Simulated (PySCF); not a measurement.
# C2H7AlF2O: NMR shifts at several levels of theory, part 2 of 2

PySCF 2.14.0. Atoms count from 0. The steps go on from the part before.

## 8. Nuclear shieldings: CAM-B3LYP/pcSseg-1

Job settings and geometry (Å):

```
{"job": {"kind": "nmr", "xc": "CAM-B3LYP", "basis": "pcSseg-1", "pop": false}, "charge": 0, "multiplicity": 1}
F     -1.580942    -1.206236    -1.266095
C     -1.200534    -0.821512    -0.034197
O     -0.069175     0.014244    -0.137139
Al     1.680637    -0.518166     0.795904
C     -0.299336     1.284343    -0.704051
F     -0.999410     2.042120     0.162824
H     -0.885996    -1.690469     0.560645
H     -2.019315    -0.264413     0.446672
H      1.181530    -0.503533     2.316771
H      1.857629    -1.953800     0.112729
H      2.525715     0.725986     0.246914
H      0.694327     1.716791    -0.880794
H     -0.879647     1.158014    -1.630574
```

Method: GIAO CAM-B3LYP/pcSseg-1 NMR shielding, non-relativistic, gas phase.

What it wrote:

```text
coarse grid: 11400 points
cycle   1  E = -597.4098212520  dE =  5.846e-01  |g| = 8.395e-01  |ddm| = 2.858e+00
cycle   2  E = -597.3893747782  dE =  2.045e-02  |g| = 9.894e-01  |ddm| = 8.495e-01
cycle   3  E = -597.5343545660  dE = -1.450e-01  |g| = 5.858e-02  |ddm| = 4.323e-01
cycle   4  E = -597.5348441841  dE = -4.896e-04  |g| = 2.423e-02  |ddm| = 4.807e-02
cycle   5  E = -597.5349401582  dE = -9.597e-05  |g| = 8.054e-03  |ddm| = 1.883e-02
cycle   6  E = -597.5349498130  dE = -9.655e-06  |g| = 2.799e-03  |ddm| = 5.344e-03
final grid: 106328 points
cycle   7  E = -597.5951066761  dE = -2.407e-05  |g| = 5.660e-03  |ddm| = 1.069e-02
cycle   8  E = -597.5951049296  dE =  1.747e-06  |g| = 6.920e-03  |ddm| = 5.828e-03
cycle   9  E = -597.5951120323  dE = -7.103e-06  |g| = 5.317e-04  |ddm| = 3.052e-03
cycle  10  E = -597.5951120776  dE = -4.531e-08  |g| = 1.597e-04  |ddm| = 3.488e-04
cycle  11  E = -597.5951120813  dE = -3.760e-09  |g| = 7.366e-05  |ddm| = 1.094e-04
cycle  12  E = -597.5951120822  dE = -8.831e-10  |g| = 5.843e-06  |ddm| = 4.020e-05
converged SCF energy = -597.5951120822

GIAO shielding tensors (ppm)
atom      isotropic    diamagn.    paramagn.     s11        s22        s33       span
  0 F      366.851     471.930    -105.080    257.912    369.666    472.975    215.063
  1 C       82.210     240.301    -158.091     59.102     75.963    111.566     52.463
  2 O      217.057     403.126    -186.069    170.208    210.686    270.277    100.069
  3 Al     387.277     794.455    -407.179    358.258    379.796    423.776     65.518
  4 C       80.737     239.915    -159.178     57.706     76.029    108.475     50.769
  5 F      365.834     472.701    -106.867    254.663    367.363    475.476    220.813
  6 H       25.635      28.649      -3.014     21.141     26.660     29.106      7.965
  7 H       25.699      28.480      -2.780     21.690     26.502     28.906      7.216
  8 H       27.005      29.609      -2.604     23.954     26.121     30.939      6.985
  9 H       26.956      29.663      -2.708     23.741     26.320     30.806      7.066
 10 H       27.171      29.942      -2.770     24.067     26.800     30.647      6.580
 11 H       25.380      28.715      -3.334     21.301     25.846     28.995      7.694
 12 H       25.674      28.229      -2.554     21.443     26.564     29.016      7.573
```

It took 18 s on 1 thread of Arm Neoverse V1, shared host; peak memory 0.8 GiB.

In short: δ C1 101.0, F0 -177.2, O2 121.5, Al3 98.6, H6 5.73, H8 4.28 ppm (means over like atoms).

## 9. Shielding tensors: wB97X-D/pcSseg-1

Settings changed since step 8:

```diff
@@ -1,2 +1,2 @@
-{"job": {"kind": "nmr", "xc": "CAM-B3LYP", "basis": "pcSseg-1", "pop": false}, "charge": 0, "multiplicity": 1}
+{"job": {"kind": "nmr", "xc": "wB97X-D", "basis": "pcSseg-1", "pop": false}, "charge": 0, "multiplicity": 1}
 F     -1.580942    -1.206236    -1.266095
```

Level: GIAO wB97X-D/pcSseg-1 NMR shielding, non-relativistic, gas phase.

What it wrote:

```text
coarse grid: 11400 points
cycle   1  E = -597.3938686379  dE =  5.956e-01  |g| = 8.514e-01  |ddm| = 2.845e+00
cycle   2  E = -597.4049174116  dE = -1.105e-02  |g| = 9.112e-01  |ddm| = 8.344e-01
cycle   3  E = -597.5277927617  dE = -1.229e-01  |g| = 6.112e-02  |ddm| = 3.970e-01
cycle   4  E = -597.5284054821  dE = -6.127e-04  |g| = 2.284e-02  |ddm| = 5.415e-02
cycle   5  E = -597.5285074718  dE = -1.020e-04  |g| = 7.381e-03  |ddm| = 2.318e-02
cycle   6  E = -597.5285162285  dE = -8.757e-06  |g| = 2.761e-03  |ddm| = 5.777e-03
final grid: 106328 points
cycle   7  E = -597.5878448312  dE = -1.152e-04  |g| = 7.878e-03  |ddm| = 2.602e-02
cycle   8  E = -597.5878432074  dE =  1.624e-06  |g| = 8.933e-03  |ddm| = 7.386e-03
cycle   9  E = -597.5878538516  dE = -1.064e-05  |g| = 5.029e-04  |ddm| = 3.798e-03
cycle  10  E = -597.5878538894  dE = -3.788e-08  |g| = 3.703e-04  |ddm| = 6.911e-04
cycle  11  E = -597.5878539125  dE = -2.302e-08  |g| = 6.017e-05  |ddm| = 2.148e-04
cycle  12  E = -597.5878539133  dE = -8.047e-10  |g| = 1.275e-05  |ddm| = 6.804e-05
converged SCF energy = -597.5878539133

GIAO shielding tensors (ppm)
atom      isotropic    diamagn.    paramagn.     s11        s22        s33       span
  0 F      367.076     471.543    -104.467    260.489    370.615    470.125    209.636
  1 C       85.594     241.027    -155.432     62.539     80.163    114.081     51.542
  2 O      220.207     403.213    -183.005    174.975    214.154    271.493     96.518
  3 Al     396.224     794.451    -398.227    369.758    389.604    429.309     59.551
  4 C       84.127     240.582    -156.455     61.193     80.155    111.034     49.841
  5 F      365.925     472.285    -106.360    257.175    368.393    472.208    215.033
  6 H       25.740      28.711      -2.971     21.225     26.742     29.253      8.029
  7 H       25.813      28.511      -2.698     21.791     26.558     29.090      7.299
  8 H       27.040      29.618      -2.578     24.000     26.141     30.980      6.981
  9 H       26.989      29.670      -2.682     23.771     26.349     30.846      7.076
 10 H       27.195      29.965      -2.770     24.075     26.817     30.695      6.620
 11 H       25.489      28.790      -3.301     21.389     25.944     29.133      7.744
 12 H       25.788      28.250      -2.462     21.553     26.618     29.193      7.640
```

It took 16 s on 1 thread of Arm Neoverse V1, shared host; peak memory 0.8 GiB.

Key values: δ C1 99.7, F0 -179.3, O2 113.0, Al3 96.0, H6 5.67, H8 4.31 ppm (means over like atoms).

## 10. NMR shieldings: LC-wPBE/pcSseg-1

Settings changed since step 9:

```diff
@@ -1,2 +1,2 @@
-{"job": {"kind": "nmr", "xc": "wB97X-D", "basis": "pcSseg-1", "pop": false}, "charge": 0, "multiplicity": 1}
+{"job": {"kind": "nmr", "xc": "LC-wPBE", "basis": "pcSseg-1", "pop": false}, "charge": 0, "multiplicity": 1}
 F     -1.580942    -1.206236    -1.266095
```

With the program's defaults for keys left out, this is: GIAO LC-wPBE/pcSseg-1 NMR shielding, non-relativistic, gas phase.

What it wrote:

```text
coarse grid: 11400 points
cycle   1  E = -597.1936459601  dE =  6.459e-01  |g| = 8.883e-01  |ddm| = 2.829e+00
cycle   2  E = -597.2312848842  dE = -3.764e-02  |g| = 8.877e-01  |ddm| = 8.354e-01
cycle   3  E = -597.3452396476  dE = -1.140e-01  |g| = 7.112e-02  |ddm| = 3.732e-01
cycle   4  E = -597.3461156521  dE = -8.760e-04  |g| = 2.630e-02  |ddm| = 6.404e-02
cycle   5  E = -597.3462643700  dE = -1.487e-04  |g| = 9.186e-03  |ddm| = 2.982e-02
cycle   6  E = -597.3462783608  dE = -1.399e-05  |g| = 2.944e-03  |ddm| = 6.820e-03
cycle   7  E = -597.3462803162  dE = -1.955e-06  |g| = 3.763e-04  |ddm| = 3.308e-03
final grid: 106328 points
cycle   8  E = -597.4244021357  dE = -4.885e-05  |g| = 1.255e-02  |ddm| = 1.899e-02
cycle   9  E = -597.4244002851  dE =  1.851e-06  |g| = 1.305e-02  |ddm| = 1.013e-02
cycle  10  E = -597.4244221522  dE = -2.187e-05  |g| = 4.694e-04  |ddm| = 4.977e-03
cycle  11  E = -597.4244221805  dE = -2.825e-08  |g| = 2.421e-04  |ddm| = 4.122e-04
cycle  12  E = -597.4244221891  dE = -8.622e-09  |g| = 1.028e-04  |ddm| = 1.785e-04
cycle  13  E = -597.4244221909  dE = -1.789e-09  |g| = 1.068e-05  |ddm| = 6.030e-05
cycle  14  E = -597.4244221909  dE = -6.730e-11  |g| = 2.726e-06  |ddm| = 2.658e-05
converged SCF energy = -597.4244221909

GIAO shielding tensors (ppm)
atom      isotropic    diamagn.    paramagn.     s11        s22        s33       span
  0 F      373.030     471.314     -98.284    268.264    373.296    477.530    209.266
  1 C       88.786     241.165    -152.379     64.820     82.867    118.672     53.852
  2 O      229.264     403.173    -173.909    184.108    223.265    280.419     96.311
  3 Al     394.949     794.363    -399.413    368.202    387.000    429.645     61.443
  4 C       87.367     240.769    -153.403     63.544     82.830    115.726     52.182
  5 F      371.704     472.073    -100.368    264.600    371.134    479.380    214.780
  6 H       25.690      28.670      -2.980     21.139     26.630     29.302      8.162
  7 H       25.759      28.540      -2.782     21.727     26.439     29.110      7.382
  8 H       27.049      29.576      -2.527     23.993     26.134     31.021      7.028
  9 H       26.997      29.633      -2.636     23.767     26.338     30.885      7.118
 10 H       27.205      29.946      -2.741     24.060     26.822     30.733      6.673
 11 H       25.456      28.746      -3.290     21.310     25.857     29.200      7.890
 12 H       25.736      28.289      -2.553     21.485     26.509     29.214      7.729
```

Wall time 24 s (1 thread of Arm Neoverse V1, shared host); peak memory 0.8 GiB.

Key values: δ C1 100.5, F0 -166.5, O2 109.5, Al3 94.6, H6 5.67, H8 4.24 ppm (means over like atoms).

## 11. Nuclear shieldings: PBE0/STO-3G

Settings changed since step 10:

```diff
@@ -1,2 +1,2 @@
-{"job": {"kind": "nmr", "xc": "LC-wPBE", "basis": "pcSseg-1", "pop": false}, "charge": 0, "multiplicity": 1}
+{"job": {"kind": "nmr", "xc": "PBE0", "basis": "STO-3G", "pop": true}, "charge": 0, "multiplicity": 1}
 F     -1.580942    -1.206236    -1.266095
```

Method: GIAO PBE0/STO-3G NMR shielding, non-relativistic, gas phase.

What it wrote:

```text
coarse grid: 11400 points
cycle   1  E = -589.3844290629  dE =  5.230e-01  |g| = 6.646e-01  |ddm| = 4.132e+00
cycle   2  E = -589.4154248420  dE = -3.100e-02  |g| = 6.393e-01  |ddm| = 1.668e+00
cycle   3  E = -589.5330519011  dE = -1.176e-01  |g| = 2.559e-02  |ddm| = 7.802e-01
cycle   4  E = -589.5332167322  dE = -1.648e-04  |g| = 1.393e-02  |ddm| = 5.440e-02
cycle   5  E = -589.5332731540  dE = -5.642e-05  |g| = 3.523e-03  |ddm| = 2.236e-02
cycle   6  E = -589.5332771017  dE = -3.948e-06  |g| = 2.042e-04  |ddm| = 5.074e-03
final grid: 106328 points
cycle   7  E = -589.4800031617  dE = -5.502e-06  |g| = 5.520e-03  |ddm| = 1.445e-02
cycle   8  E = -589.4800036918  dE = -5.302e-07  |g| = 5.342e-03  |ddm| = 1.224e-02
cycle   9  E = -589.4800115831  dE = -7.891e-06  |g| = 3.229e-04  |ddm| = 6.232e-03
cycle  10  E = -589.4800116152  dE = -3.211e-08  |g| = 2.245e-05  |ddm| = 4.563e-04
cycle  11  E = -589.4800116154  dE = -2.053e-10  |g| = 7.127e-06  |ddm| = 5.410e-05
converged SCF energy = -589.4800116154

GIAO shielding tensors (ppm)
atom      isotropic    diamagn.    paramagn.     s11        s22        s33       span
  0 F      426.935     453.726     -26.791    364.708    407.056    509.042    144.334
  1 C      155.370     251.711     -96.341    119.077    161.098    185.935     66.857
  2 O      376.980     380.535      -3.555    351.213    380.320    399.407     48.195
  3 Al     401.286     783.636    -382.350    350.344    372.421    481.094    130.750
  4 C      154.959     251.511     -96.552    118.555    161.636    184.686     66.131
  5 F      426.667     454.227     -27.560    364.868    405.993    509.141    144.273
  6 H       28.996      31.356      -2.360     23.831     28.803     34.354     10.524
  7 H       29.414      30.892      -1.479     24.787     28.701     34.753      9.965
  8 H       31.153      32.923      -1.769     28.027     30.331     35.102      7.074
  9 H       31.086      32.883      -1.797     27.664     30.452     35.142      7.478
 10 H       31.260      33.155      -1.895     27.378     31.150     35.253      7.875
 11 H       28.829      31.193      -2.365     23.791     28.248     34.446     10.655
 12 H       29.386      30.612      -1.227     24.435     28.866     34.855     10.421
```

Wall time 3.6 s (1 thread of Arm Neoverse V1, shared host); peak memory 0.45 GiB.

Key values: δ C1 79.5, F0 -122.4, O2 -35.3, Al3 73.7, H6 3.45, H8 1.44 ppm (means over like atoms).

## 12. Shielding tensors: PBE0/6-31G

Settings changed since step 11:

```diff
@@ -1,2 +1,2 @@
-{"job": {"kind": "nmr", "xc": "PBE0", "basis": "STO-3G", "pop": true}, "charge": 0, "multiplicity": 1}
+{"job": {"kind": "nmr", "xc": "PBE0", "basis": "6-31G", "pop": true}, "charge": 0, "multiplicity": 1}
 F     -1.580942    -1.206236    -1.266095
```

With the program's defaults for keys left out, this is: GIAO PBE0/6-31G NMR shielding, non-relativistic, gas phase.

What it wrote:

```text
coarse grid: 11400 points
cycle   1  E = -597.0262190200  dE =  6.524e-01  |g| = 7.321e-01  |ddm| = 3.054e+00
cycle   2  E = -596.9490668517  dE =  7.715e-02  |g| = 1.033e+00  |ddm| = 1.264e+00
cycle   3  E = -597.1336367078  dE = -1.846e-01  |g| = 3.843e-02  |ddm| = 7.118e-01
cycle   4  E = -597.1337711460  dE = -1.344e-04  |g| = 3.304e-02  |ddm| = 5.421e-02
cycle   5  E = -597.1339580917  dE = -1.869e-04  |g| = 5.377e-03  |ddm| = 2.468e-02
cycle   6  E = -597.1339645922  dE = -6.500e-06  |g| = 1.292e-03  |ddm| = 6.201e-03
final grid: 106328 points
cycle   7  E = -597.1073727516  dE = -1.154e-05  |g| = 9.126e-03  |ddm| = 1.690e-02
cycle   8  E = -597.1073624145  dE =  1.034e-05  |g| = 1.205e-02  |ddm| = 1.366e-02
cycle   9  E = -597.1073900058  dE = -2.759e-05  |g| = 8.282e-04  |ddm| = 7.584e-03
cycle  10  E = -597.1073901672  dE = -1.614e-07  |g| = 1.764e-04  |ddm| = 8.801e-04
cycle  11  E = -597.1073901719  dE = -4.656e-09  |g| = 7.559e-05  |ddm| = 1.705e-04
cycle  12  E = -597.1073901728  dE = -9.161e-10  |g| = 7.568e-06  |ddm| = 5.862e-05
converged SCF energy = -597.1073901728

GIAO shielding tensors (ppm)
atom      isotropic    diamagn.    paramagn.     s11        s22        s33       span
  0 F      367.301     470.484    -103.183    262.493    363.278    476.134    213.640
  1 C      104.425     241.580    -137.155     79.001    102.433    131.842     52.841
  2 O      239.381     401.732    -162.350    195.867    236.799    285.478     89.611
  3 Al     441.669     796.495    -354.826    405.065    427.607    492.336     87.270
  4 C      103.537     241.061    -137.524     78.021    102.949    129.642     51.621
  5 F      367.535     471.188    -103.653    260.255    364.770    477.580    217.325
  6 H       26.779      28.439      -1.660     21.697     27.957     30.683      8.986
  7 H       26.908      28.028      -1.120     22.581     27.270     30.873      8.292
  8 H       27.438      29.895      -2.457     23.761     27.105     31.448      7.687
  9 H       27.339      29.982      -2.642     23.529     27.203     31.287      7.759
 10 H       27.622      30.252      -2.630     23.841     27.655     31.369      7.527
 11 H       26.613      28.441      -1.828     22.045     27.120     30.675      8.630
 12 H       26.829      28.053      -1.223     22.225     27.262     31.001      8.776
```

Run time: 6.8 s. Hardware: 1 thread of Arm Neoverse V1, shared host; peak memory 0.48 GiB.

This run: δ C1 95.6, F0 -190.1, O2 79.1, Al3 100.9, H6 5.83, H8 5.15 ppm (means over like atoms).

## 13. Run by run: NMR shifts

Shifts (ppm), means over like atoms, with basis size and wall time:

| run | C1 | H6 | H8 | F0 | O2 | Al3 | functions | time |
| --- | --- | --- | --- | --- | --- | --- | --- | --- |
| PBE0/pcSseg-1 | 99.7 | 5.70 | 4.41 | -186.2 | 117.7 | 98.5 | 144 | 13 s |
| mPW1PW91/pcSseg-1 | 99.6 | 5.70 | 4.35 | -185.5 | 116.9 | 96.2 | 144 | 13 s |
| WP04/pcSseg-1 | 102.5 | 5.66 | 3.35 | -178.8 | 115.8 | 75.5 | 144 | 13 s |
| B97-2/pcSseg-1 | 98.6 | 5.71 | 4.23 | -184.1 | 115.0 | 92.1 | 144 | 12 s |
| BHandHLYP/pcSseg-1 | 96.5 | 5.61 | 4.11 | -170.5 | 110.2 | 87.8 | 144 | 12 s |
| CAM-B3LYP/pcSseg-1 | 101.0 | 5.73 | 4.28 | -177.2 | 121.5 | 98.6 | 144 | 18 s |
| wB97X-D/pcSseg-1 | 99.7 | 5.67 | 4.31 | -179.3 | 113.0 | 96.0 | 144 | 16 s |
| LC-wPBE/pcSseg-1 | 100.5 | 5.67 | 4.24 | -166.5 | 109.5 | 94.6 | 144 | 24 s |
| PBE0/STO-3G | 79.5 | 3.45 | 1.44 | -122.4 | -35.3 | 73.7 | 41 | 3.6 s |
| PBE0/6-31G | 95.6 | 5.83 | 5.15 | -190.1 | 79.1 | 100.9 | 72 | 6.8 s |

## 14. Outcome

This closing draws on all 2 parts.

| quantity | value |
| --- | --- |
| point group | C1 |
| rotational constants (main isotopes) | 2.87, 2.12, 1.37 GHz |
| 13C shifts against TMS (PBE0/pcSseg-1, means over atoms taken as alike) | 99.7 ppm |
| 1H shifts against TMS (PBE0/pcSseg-1, means over atoms taken as alike) | 5.70, 4.41 ppm |
| 19F shifts against CFCl3 (PBE0/pcSseg-1, means over atoms taken as alike) | -186.2 ppm |
| 17O shifts against H2O (PBE0/pcSseg-1) | 117.7 ppm |
| 27Al shifts against AlH4- (PBE0/pcSseg-1) | 98.5 ppm |
| range of the shift of O2 | -35.3 to 121.5 ppm |
| property runs in this session | 10, of which 0 failed and 1 gave unsound results |

Single values in the summary come from the first run of each kind that ended normally (PBE0/pcSseg-1), which need not be the best level. Relaxing lowered the energy by 0.208 eV in 14 steps; the close pair that moved most is O2–Al3, from 1.959 to 2.053 Å. No frequency check was run at this level, so the end point may be a saddle. The most deshielded hydrogen is H6, H7, H11, H12 (mean) (hydrogen on an sp3 CH2 bonded to F and O), at 5.70 ppm: its carbon carries F and O, hence the downfield position. At PBE0/pcSseg-1: Shielding is most anisotropic at F0, F5 (span 216 ppm, paramagnetic term -108 ppm). In ppm, O2 moves most: its shift spreads over 156.8 ppm, from -35.3 (PBE0/STO-3G) to 121.5 (CAM-B3LYP/pcSseg-1). A minimal basis is unusable for shieldings, so that end is no result.
